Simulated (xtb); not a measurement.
# Ge2H6S2 (SMILES [SH][GeH2][S][GeH3]) at GFN0-xTB

What is the vertical singlet–triplet gap of Ge2H6S2 at GFN0-xTB? 

Program for the calculation: xtb 6.7.1.

7 further runs of the same task are left out: 7 set aside as unsound or not needed.

### 1 The structure to begin with

Ge2H6S2: 10 atoms, total charge 0, spin state singlet. As SMILES, `[SH][GeH2][S][GeH3]`. The shape comes from GFN2-xTB, which is rough for such elements, and wasn't checked as a minimum. This is one conformer, not always the lowest.

Bond lengths: S1–Ge2 2.217 Å, Ge2–S3 2.212 Å, S3–Ge4 2.210 Å, S1–H5 1.326 Å, Ge2–H6 1.526 Å, Ge2–H7 1.517 Å, Ge4–H8 1.495 Å, Ge4–H9 1.504 Å, Ge4–H10 1.500 Å. Some angles: S1–Ge2–S3 111.6°, Ge2–S3–Ge4 100.1°, S1–Ge2–H6 109.0°, S1–Ge2–H7 110.9°, S3–Ge2–H6 111.3°, S3–Ge2–H7 106.0°, Ge2–S1–H5 93.8°, S3–Ge4–H8 104.9°, S3–Ge4–H9 110.8°, S3–Ge4–H10 111.4°.

### 2 Energy and forces at GFN0-xTB

.CHRG reads:

```
0
```

.UHF reads:

```
0
```

start.xyz reads:

```xyz
10

S     -0.860360     1.047230    -1.875670
Ge     0.834200     1.097520    -0.446610
S      1.435580    -0.937560     0.176580
Ge    -0.476390    -1.669710     1.008220
H     -0.783050     2.341900    -2.149360
H      0.444670     1.953170     0.756000
H      2.062320     1.719280    -1.085170
H     -0.145500    -2.991840     1.623760
H     -0.998700    -0.725830     2.055880
H     -1.512770    -1.834160    -0.063650
```

Command:

```bash
$ xtb start.xyz --grad --json --gfn 0 > start.out
```

The program printed:

```text
* xtb version 6.7.1
[...]
          :  # basis functions                  52          :
[...]
          :  # electrons                        26          :
[...]
 Zeroth order Hamiltonian       ...        0 min,  0.001 sec (  9.927%)
[...]
         ::                     SUMMARY                     ::
         :::::::::::::::::::::::::::::::::::::::::::::::::::::
         :: total energy             -14.151131807661 Eh    ::
         :: gradient norm              0.029039971770 Eh/a0 ::
         :: HOMO-LUMO gap              6.193631461982 eV    ::
         ::.................................................::
         :: H0 energy                -14.063881257484 Eh    ::
         :: repulsion energy           0.071981803528 Eh    ::
         :: electrostat energy        -0.156128296172 Eh    ::
         :: -> Gsolv                   0.000000000000 Eh    ::
         ::    -> Gsasa                0.000000000000 Eh    ::
         ::    -> Gshift               0.000000000000 Eh    ::
         :: dispersion energy         -0.003104057533 Eh    ::
         :: short-range corr.          0.000000000000 Eh    ::
         :: add. restraining           0.000000000000 Eh    ::
         :: total charge              -0.000000000000 e     ::
         :::::::::::::::::::::::::::::::::::::::::::::::::::::
[...]
        13        2.0000           -0.4207546             -11.4493 (HOMO)
        14                         -0.1931429              -5.2557 (LUMO)
[...]
     #   Z          covCN         q      C6AA      α(0)
     1  16 S        1.812    -0.252   149.160    20.592
     2  32 Ge       3.680     0.588   174.953    23.598
     3  16 S        1.778    -0.326   152.496    20.822
     4  32 Ge       3.741     0.605   174.419    23.553
     5   1 H        0.923     0.059     2.208     2.324
     6   1 H        0.931    -0.137     7.063     4.155
     7   1 H        0.934    -0.127     6.597     4.016
     8   1 H        0.939    -0.131     6.799     4.077
     9   1 H        0.937    -0.144     7.370     4.244
    10   1 H        0.938    -0.135     6.949     4.121
[...]
     #   Z sym  total        # sym  WBO       # sym  WBO       # sym  WBO
 ---------------------------------------------------------------------------
     1  16 S    2.231 --     2 Ge   1.196     5 H    0.914
     2  32 Ge   4.143 --     1 S    1.196     3 S    1.022     7 H    0.873
                             6 H    0.866     4 Ge   0.118
     3  16 S    2.295 --     4 Ge   1.079     2 Ge   1.022
     4  32 Ge   3.901 --     3 S    1.079     8 H    0.901    10 H    0.896
                             9 H    0.896     2 Ge   0.118
     5   1 H    0.968 --     1 S    0.914
     6   1 H    0.973 --     2 Ge   0.866
     7   1 H    0.973 --     2 Ge   0.873
     8   1 H    0.968 --     4 Ge   0.901
     9   1 H    0.969 --     4 Ge   0.896
    10   1 H    0.969 --     4 Ge   0.896
 ---------------------------------------------------------------------------
[...]
          | TOTAL ENERGY              -14.151131807661 Eh   |
          | GRADIENT NORM               0.029039971770 Eh/α |
          | HOMO-LUMO GAP               6.193631461982 eV   |
           -------------------------------------------------
[...]
```

Standard error:

```text
normal termination of xtb
```

Run time: 0.046 s. Hardware: 1 thread of Intel Xeon Platinum 8259CL at 2.50GHz (Skylake/Cascade Lake), shared host.

### 3 The triplet at the same level

coord reads:

```
$coord angs
    -0.8603600     1.0472300    -1.8756700  S
     0.8342000     1.0975200    -0.4466100  Ge
     1.4355800    -0.9375600     0.1765800  S
    -0.4763900    -1.6697100     1.0082200  Ge
    -0.7830500     2.3419000    -2.1493600  H
     0.4446700     1.9531700     0.7560000  H
     2.0623200     1.7192800    -1.0851700  H
    -0.1455000    -2.9918400     1.6237600  H
    -0.9987000    -0.7258300     2.0558800  H
    -1.5127700    -1.8341600    -0.0636500  H
$end
```

Command:

```bash
$ xtb coord --grad --gfn0 -c 0 -u 2 --parallel 1 > run.log
```

The program printed, cut to the lines that bear on the results:

```text
* xtb version 6.7.1
[...]
[WARNING] Please study the warnings concerning your input carefully
-1- prog_main_parseArguments: The use of '--gfn0' is discouraged, please use '--gfn 0' next time
########################################################################
[...]
          :  # basis functions                  52          :
[...]
          :  # electrons                        26          :
[...]
 Zeroth order Hamiltonian       ...        0 min,  0.001 sec (  9.474%)
[...]
         ::                     SUMMARY                     ::
         :::::::::::::::::::::::::::::::::::::::::::::::::::::
         :: total energy             -13.923827925789 Eh    ::
         :: gradient norm              0.116530999430 Eh/a0 ::
         :: HOMO-LUMO gap              0.304427629293 eV    ::
         ::.................................................::
         :: H0 energy                -13.836577375612 Eh    ::
         :: repulsion energy           0.071981803528 Eh    ::
         :: electrostat energy        -0.156128296172 Eh    ::
         :: -> Gsolv                   0.000000000000 Eh    ::
         ::    -> Gsasa                0.000000000000 Eh    ::
         ::    -> Gshift               0.000000000000 Eh    ::
         :: dispersion energy         -0.003104057533 Eh    ::
         :: short-range corr.          0.000000000000 Eh    ::
         :: add. restraining           0.000000000000 Eh    ::
         :: total charge              -0.000000000000 e     ::
         :::::::::::::::::::::::::::::::::::::::::::::::::::::
[...]
        14        0.9972           -0.1931429              -5.2557 (HOMO)
        15        0.0028           -0.1819553              -4.9513 (LUMO)
[...]
          | TOTAL ENERGY              -13.923827925789 Eh   |
          | GRADIENT NORM               0.116530999430 Eh/α |
          | HOMO-LUMO GAP               0.304427629293 eV   |
           -------------------------------------------------
[...]
```

Standard error:

```text
normal termination of xtb
```

It took 0.046 s on 1 thread of Intel Xeon Platinum 8259CL at 2.50GHz (Skylake/Cascade Lake), shared host.

### 4 Summary of results

Level: GFN0-xTB.

```
                                        quantity         value
                           singlet: total energy  -14.15113 Eh
                          singlet: dipole moment        2.36 D
                            singlet: HOMO energy     -11.45 eV
                            singlet: LUMO energy      -5.26 eV
                          singlet: HOMO–LUMO gap       6.19 eV
                      singlet: dispersion energy  -8.15 kJ/mol
               singlet: largest force on an atom    0.862 eV/Å
         singlet: mean polarisability (D4 model)   111.5 bohr³
                           triplet: total energy  -13.92383 Eh
                          triplet: dipole moment        1.47 D
            triplet: HOMO energy (partly filled)      -5.26 eV
                            triplet: LUMO energy      -4.95 eV
                      triplet: dispersion energy  -8.15 kJ/mol
               triplet: largest force on an atom    4.831 eV/Å
         triplet: mean polarisability (D4 model)   111.5 bohr³
vertical energy of the triplet above the singlet      6.185 eV
```

What this shows: The method runs without spin polarisation, so open shells lack the exchange term that lowers high spin: such gaps come out too high and can have the wrong sign. The largest force (singlet) is 0.86 eV/Å: the shape isn't a stationary point for this species at this level. At this shape the triplet lies 6.19 eV (597 kJ/mol) above the singlet.
